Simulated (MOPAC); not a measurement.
# CH4BrFSn (SMILES [CH3][SnH]([F])[Br]) at AM1, part 2 of 2

MOPAC 23.2.5. The steps go on from the part before.

**3. The doublet cation: the energy at AM1**

input.mop reads:

```
DISP CHARGE=1 UHF 1SCF AM1 AUX(PRECISION=9) THREADS=1
CH4BrFSn

C -0.247096 1 1.115738 1 0.175752 1
Sn 0.310419 1 -0.819215 1 -0.323673 1
F 1.794985 1 -1.196083 1 0.780194 1
Br -1.499781 1 -2.401907 1 0.316266 1
H -0.484546 1 1.213086 1 1.259143 1
H 0.590439 1 1.816183 1 -0.046515 1
H -1.138556 1 1.461010 1 -0.393932 1
H 0.795233 1 -1.091379 1 -1.883829 1
```

Started as:

```console
mopac input.mop
```

input.out:

```text
MOPAC v23.2.5
AM1 CALCULATION RESULTS

 *  AM1        - The AM1 Hamiltonian to be used
 *  UHF        - UNRESTRICTED HARTREE-FOCK CALCULATION
 *
 *
 *
 *                 CHARGE ON SYSTEM = +1
 *
 *
 *
 *  1SCF       - DO 1 SCF AND THEN STOP
 *  THREADS=1  - MULTI-THREADING NOT USED
 *  AUX        - OUTPUT AUXILIARY INFORMATION
 *  DISP       - PRINT DISPERSION AND HYDROGEN BOND ENERGIES
DISP CHARGE=1 UHF 1SCF AM1 AUX(PRECISION=9) THREADS=1
 CH4BrFSn

   ATOM   CHEMICAL          X               Y               Z
  NUMBER   SYMBOL      (ANGSTROMS)     (ANGSTROMS)     (ANGSTROMS)

     1       C         -0.24709600  *   1.11573800  *   0.17575200  *
     2      Sn          0.31041900  *  -0.81921500  *  -0.32367300  *
     3       F          1.79498500  *  -1.19608300  *   0.78019400  *
     4      Br         -1.49978100  *  -2.40190700  *   0.31626600  *
     5       H         -0.48454600  *   1.21308600  *   1.25914300  *
     6       H          0.59043900  *   1.81618300  *  -0.04651500  *
     7       H         -1.13855600  *   1.46101000  *  -0.39393200  *
     8       H          0.79523300  *  -1.09137900  *  -1.88382900  *

          CARTESIAN COORDINATES

    NO.       ATOM           X           Y           Z

     1         C         -0.2471      1.1157      0.1758
     2        Sn          0.3104     -0.8192     -0.3237
     3         F          1.7950     -1.1961      0.7802
     4        Br         -1.4998     -2.4019      0.3163
     5         H         -0.4845      1.2131      1.2591
     6         H          0.5904      1.8162     -0.0465
     7         H         -1.1386      1.4610     -0.3939
     8         H          0.7952     -1.0914     -1.8838

           Empirical Formula: C H4 Sn F Br  =     8 atoms

      MOLECULAR POINT GROUP   :   C1

          UHF CALCULATION, NO. OF ALPHA ELECTRONS =   13
                           NO. OF BETA  ELECTRONS =   12

 -------------------------------------------------------------------------------
 DISP CHARGE=1 UHF 1SCF AM1 AUX(PRECISION=9) THREADS=1
 CH4BrFSn

     1SCF WAS SPECIFIED, SO BFGS WAS NOT USED
     SCF FIELD WAS ACHIEVED

                              AM1 CALCULATION

          FINAL HEAT OF FORMATION =        141.86028 KCAL/MOL =     593.54342 KJ/MOL

          TOTAL ENERGY            =     -24893.50160 KCAL/MOL = ELECTRONIC ENERGY + CORE-CORE REPULSION
          ENERGY OF ATOMS         =      25035.36188 KCAL/MOL
                              SUM =        141.86028 KCAL/MOL
          DISPERSION ENERGY       =          0.00000 KCAL/MOL
                              SUM =        141.86028 KCAL/MOL = FINAL HEAT OF FORMATION

          TOTAL ENERGY            =      -1079.48440 EV
          ELECTRONIC ENERGY       =      -2368.49720 EV
          CORE-CORE REPULSION     =       1289.01281 EV
          COSMO AREA              =        132.75 SQUARE ANGSTROMS
          COSMO VOLUME            =        125.36 CUBIC ANGSTROMS

          IONIZATION POTENTIAL    =         14.941952 EV
          ALPHA SOMO LUMO (EV)    =        -15.104 -6.640
          BETA  SOMO LUMO (EV)    =        -14.942 -9.013
          NO. OF ALPHA ELECTRONS  =         13
          NO. OF BETA  ELECTRONS  =         12
          MOLECULAR WEIGHT        =        233.6350         POINT GROUP:  C1

          MOLECULAR DIMENSIONS (Angstroms)

            Atom       Atom       Distance
            H     6   Br     4     4.72154
            H     7    F     3     3.96061
            H     8    H     5     3.71972

          SCF CALCULATIONS        =          1

          WALL-CLOCK TIME         =      0.039 SECONDS
          COMPUTATION TIME        =      0.041 SECONDS

   ATOM   CHEMICAL          X               Y               Z
  NUMBER   SYMBOL      (ANGSTROMS)     (ANGSTROMS)     (ANGSTROMS)

     1       C         -0.24709600  *   1.11573800  *   0.17575200  *
     2      Sn          0.31041900  *  -0.81921500  *  -0.32367300  *
     3       F          1.79498500  *  -1.19608300  *   0.78019400  *
     4      Br         -1.49978100  *  -2.40190700  *   0.31626600  *
     5       H         -0.48454600  *   1.21308600  *   1.25914300  *
     6       H          0.59043900  *   1.81618300  *  -0.04651500  *
     7       H         -1.13855600  *   1.46101000  *  -0.39393200  *
     8       H          0.79523300  *  -1.09137900  *  -1.88382900  *

                             CARTESIAN COORDINATES

   1    C       -0.247096000     1.115738000     0.175752000
   2   Sn        0.310419000    -0.819215000    -0.323673000
   3    F        1.794985000    -1.196083000     0.780194000
   4   Br       -1.499781000    -2.401907000     0.316266000
   5    H       -0.484546000     1.213086000     1.259143000
   6    H        0.590439000     1.816183000    -0.046515000
   7    H       -1.138556000     1.461010000    -0.393932000
   8    H        0.795233000    -1.091379000    -1.883829000

           Empirical Formula: C H4 Sn F Br  =     8 atoms

      MOLECULAR POINT GROUP   :   C1

          ALPHA EIGENVALUES
 -49.86932 -39.97966 -33.19839 -21.02461 -20.06514 -18.73475 -18.41858 -17.82311
 -17.52460 -17.14738 -16.81433 -16.41635 -15.10392  -6.64017  -1.27853  -0.01103
   0.13852   0.44659   0.82878   1.26751

           BETA EIGENVALUES
 -49.90968 -37.73322 -33.09566 -20.65288 -18.33914 -18.12207 -17.72850 -17.40450
 -17.17723 -16.81854 -16.26240 -14.94195  -9.01258  -6.46380  -1.25358  -0.02378
   0.17057   0.45290   0.81254   1.30157

              NET ATOMIC CHARGES AND DIPOLE CONTRIBUTIONS

  ATOM NO.   TYPE          CHARGE      No. of ELECS.   s-Pop       p-Pop
    1          C          -0.707340        4.7073     1.28036     3.42698
    2         Sn           2.085327        1.9147     1.06125     0.85342
    3          F          -0.645383        7.6454     1.87586     5.76952
    4         Br           0.180666        6.8193     1.95922     4.86012
    5          H           0.115382        0.8846     0.88462
    6          H           0.142273        0.8577     0.85773
    7          H           0.115666        0.8843     0.88433
    8          H          -0.286591        1.2866     1.28659
 DIPOLE           X         Y         Z       TOTAL
 POINT-CHG.    -3.438    -0.079    -2.999     4.563
 HYBRID         0.840     0.822     0.917     1.491
 SUM           -2.598     0.743    -2.082     3.411

          ATOMIC ORBITAL ELECTRON POPULATIONS

     Atom    s        px        py        pz
    1  C   1.28036   1.10367   1.22505   1.09826
    2 Sn   1.06125   0.23881   0.29372   0.32089
    3  F   1.87586   1.86655   1.95385   1.94912
    4 Br   1.95922   1.80123   1.53455   1.52433
    5  H   0.88462
    6  H   0.85773
    7  H   0.88433
    8  H   1.28659

                    (SZ)    =    0.500000
                    (S**2)  =    0.752392

          ATOMIC ORBITAL SPIN POPULATIONS

    Atom   Total    s     px     py     pz
         Atomic
    1  C  0.0637  0.008  0.006  0.044  0.006
    2 Sn -0.0465 -0.020 -0.007 -0.011 -0.008
    3  F -0.0087 -0.000 -0.007 -0.001 -0.001
    4 Br  0.9626  0.003  0.104  0.396  0.459
    5  H -0.0032 -0.003
    6  H -0.0016 -0.002
    7  H -0.0025 -0.002
    8  H  0.0362  0.036

 *                    *
 * JOB ENDED NORMALLY *
 *                    *

 TOTAL JOB TIME:             0.05 SECONDS

 == MOPAC DONE ==
```

Run time: 0.06 s. Hardware: 1 thread of Arm Neoverse N1, shared host.

**4. Results**

The summary covers parts 1 to 2.

Level: AM1.

```
                                          quantity           value
                     run 2, AM1: heat of formation  -79.9 kcal/mol
            run 2, AM1: lowest harmonic wavenumber         50 cm⁻¹
           run 2, AM1: highest harmonic wavenumber       3157 cm⁻¹
                     run 2, AM1: zero-point energy    116.1 kJ/mol
                      doublet cation: total energy    -39.67032 Eh
        doublet cation: HOMO energy (over α and β)       -14.94 eV
        doublet cation: LUMO energy (over α and β)        -9.01 eV
                 doublet cation: heat of formation  141.9 kcal/mol
                              doublet cation: ⟨S²⟩           0.752
vertical ionisation energy (to the doublet cation)        9.617 eV
```

What this shows: The vertical ionisation energy comes to 9.62 eV (222 kcal/mol). All 18 modes (run 2, AM1) are real, so the shape is a minimum at this level.
